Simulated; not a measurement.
**CdH3NO: rigid scan of one bond length from a Python script**

Aim: a rigid scan of one bond length, for CdH3NO, run from a script.

All numbers are computed with the Python package of the program. Level of theory: MP2/def2-SVP.

## (1) The system

Bond lengths: N1–Cd2 2.048 Å, Cd2–O3 1.622 Å, N1–H4 1.102 Å, N1–H5 1.026 Å, O3–H6 0.990 Å. Angles: N1–Cd2–O3 129.7°, Cd2–N1–H4 85.6°, Cd2–N1–H5 78.2°, H4–N1–H5 108.2°, Cd2–O3–H6 102.1°.

The script holds or builds the structure itself.

## (2) Script

Contents of cdh3no.py:

```python
# -*- coding: utf-8 -*-
"""Stretching a bond of CdH3NO, the rest held rigid."""

import warnings

import dft as az
import matplotlib.pyplot as plt
import numpy as np

config = {
    "basis": "def2-SVP",
    "method": "MP2",
}

GEOMETRY = """
N    -1.03570    0.15900   -1.09480
Cd    0.47900   -0.91300   -0.22890
O     1.43990   -0.52470    1.01830
H    -0.37150    1.03060   -0.97910
H    -1.43440   -0.06400   -0.17630
H     0.96460    0.24810    1.41470
"""


def main():
    warnings.simplefilter("ignore", az.DeckWarning)

    molecule = az.Crystal.molecule()
    for line in GEOMETRY.strip().splitlines():
        symbol, *xyz = line.split()
        molecule = molecule.atom(symbol, [float(v) for v in xyz])

    symbols = [site.symbol for site in molecule.cartesian_sites]
    start = np.array([site.position_ang for site in molecule.cartesian_sites])
    axis = (start[3] - start[0]) / np.linalg.norm(start[3] - start[0])
    moving = [3]
    lengths, energies = [0.97, 1.014, 1.058, 1.102, 1.146, 1.19, 1.234, 1.3], []
    for length in lengths:
        xyz = start.copy()
        xyz[moving] += (length - np.linalg.norm(start[3] - start[0])) * axis
        point = az.Crystal.molecule()
        for symbol, place in zip(symbols, xyz):
            point = point.atom(symbol, place.tolist())
        setup = point.calculation()
        setup = setup.basis(gaussian=config["basis"])
        setup = setup.correlation(config["method"])
        report = setup.run(threads=1).report
        energies.append(report["free_energy_ev"])
        print(f"r = {length:6.3f} A  E = {energies[-1]:.5f} eV  <S^2> = {abs(report['mean_field']['state']['spin_squared']):.3f}")

    # quartic fit about the minimum
    fit = np.polynomial.Polynomial.fit(lengths, np.array(energies) - min(energies), 4).convert()
    roots = [r.real for r in fit.deriv().roots() if abs(r.imag) < 1e-9 and fit.deriv(2)(r.real) > 0]
    r_e = min(roots, key=lambda r: abs(r - lengths[int(np.argmin(energies))]))
    print(f"minimum of the fit at {r_e:.4f} A, force constant {fit.deriv(2)(r_e):.2f} eV/A^2")
    plt.figure(figsize=(4.5, 3))
    plt.plot(lengths, np.array(energies) - min(energies), "o-")
    plt.xlabel("bond length (A)")
    plt.ylabel("E - E(min) (eV)")
    plt.tight_layout()
    plt.savefig("scan.png", dpi=100)


if __name__ == "__main__":
    main()
```

## (3) The calls as engine input

The engine receives this input (first run):

```yaml
crystal:
  periodic: [false, false, false]
  atoms:
    - { symbol: "N", position_ang: [-1.0357, 0.159, -1.0948] }
    - { symbol: Cd, position_ang: [0.479, -0.913, -0.2289] }
    - { symbol: O, position_ang: [1.4399, -0.5247, 1.0183] }
    - { symbol: H, position_ang: [-0.45101858761149194, 0.9262513083978073, -0.9929517021780331] }
    - { symbol: H, position_ang: [-1.4344, -0.064, -0.1763] }
    - { symbol: H, position_ang: [0.9646, 0.2481, 1.4147] }
basis:
  gaussian:
    orbitals: def2-SVP
correlation:
  method: mp2
```

## (4) The run

Launch:

```console
python cdh3no.py
```

The program printed:

```text
r =  0.970 A  E = -8118.55436 eV  <S^2> = 0.000
r =  1.014 A  E = -8118.62895 eV  <S^2> = 0.000
r =  1.058 A  E = -8118.61338 eV  <S^2> = 0.000
r =  1.102 A  E = -8118.52998 eV  <S^2> = 0.000
r =  1.146 A  E = -8118.39611 eV  <S^2> = 0.000
r =  1.190 A  E = -8118.22527 eV  <S^2> = 0.000
r =  1.234 A  E = -8118.02796 eV  <S^2> = 0.000
r =  1.300 A  E = -8117.69974 eV  <S^2> = 0.000
minimum of the fit at 1.0273 A, force constant 42.52 eV/A^2
```

Run time: 7.6 s. Hardware: 1 thread of Arm Neoverse V1, shared host; peak memory 0.22 GiB.

## (5) What changed from run to run

The engine's inputs for some of the other runs:

Run 5, against run 1:

```diff
@@ -7 +7 @@
-    - { symbol: H, position_ang: [-0.45101858761149194, 0.9262513083978073, -0.9929517021780331] }
+    - { symbol: H, position_ang: [-0.3449320633018245, 1.0654639169318425, -0.9744720110268309] }
```

Run 7, against run 1:

```diff
@@ -7 +7 @@
-    - { symbol: H, position_ang: [-0.45101858761149194, 0.9262513083978073, -0.9929517021780331] }
+    - { symbol: H, position_ang: [-0.29188880114699073, 1.1350702211988601, -0.9652321654512298] }
```

Run 8, against run 1:

```diff
@@ -7 +7 @@
-    - { symbol: H, position_ang: [-0.45101858761149194, 0.9262513083978073, -0.9929517021780331] }
+    - { symbol: H, position_ang: [-0.2521063545308654, 1.1872749493991233, -0.9583022812695289] }
```

## (6) Run by run

The 8 runs, in the order started:

| run | distance (Å) | energy from run 2 (eV) | iterations in all | CPU time (s) |
| --- | --- | --- | --- | --- |
| 1 | 0.97 | 0.0746 | 14 | 0.76 |
| 2 | 1.01 | 0.0000 | 14 | 0.76 |
| 3 | 1.06 | 0.0156 | 14 | 0.76 |
| 4 | 1.10 | 0.0990 | 14 | 0.76 |
| 5 | 1.15 | 0.2328 | 14 | 0.77 |
| 6 | 1.19 | 0.4037 | 14 | 0.78 |
| 7 | 1.23 | 0.6010 | 14 | 0.79 |
| 8 | 1.30 | 0.9292 | 16 | 0.82 |

## (7) Summary of results

| quantity | value |
| --- | --- |
| bond length at the fit's minimum | 1.0273 Å |
| runs compared | 8 |
| range of energy | 0.929 eV |
| lowest point, distance (Å) | 1.01 |

**Reading.** The lowest point, at 1.01, lies inside the range. The ends stand 0.0746 and 0.929 eV above it. The distance scanned is the script's pair 0, 3. Notes:
- The rest of the molecule is held rigid at a force-field or estimated start geometry, and the basis set is modest; single-reference methods fail as a bond breaks.
- def2 sets replace the cores of elements past krypton by effective core potentials.
- The orbitals are restricted, so S² is zero by construction.
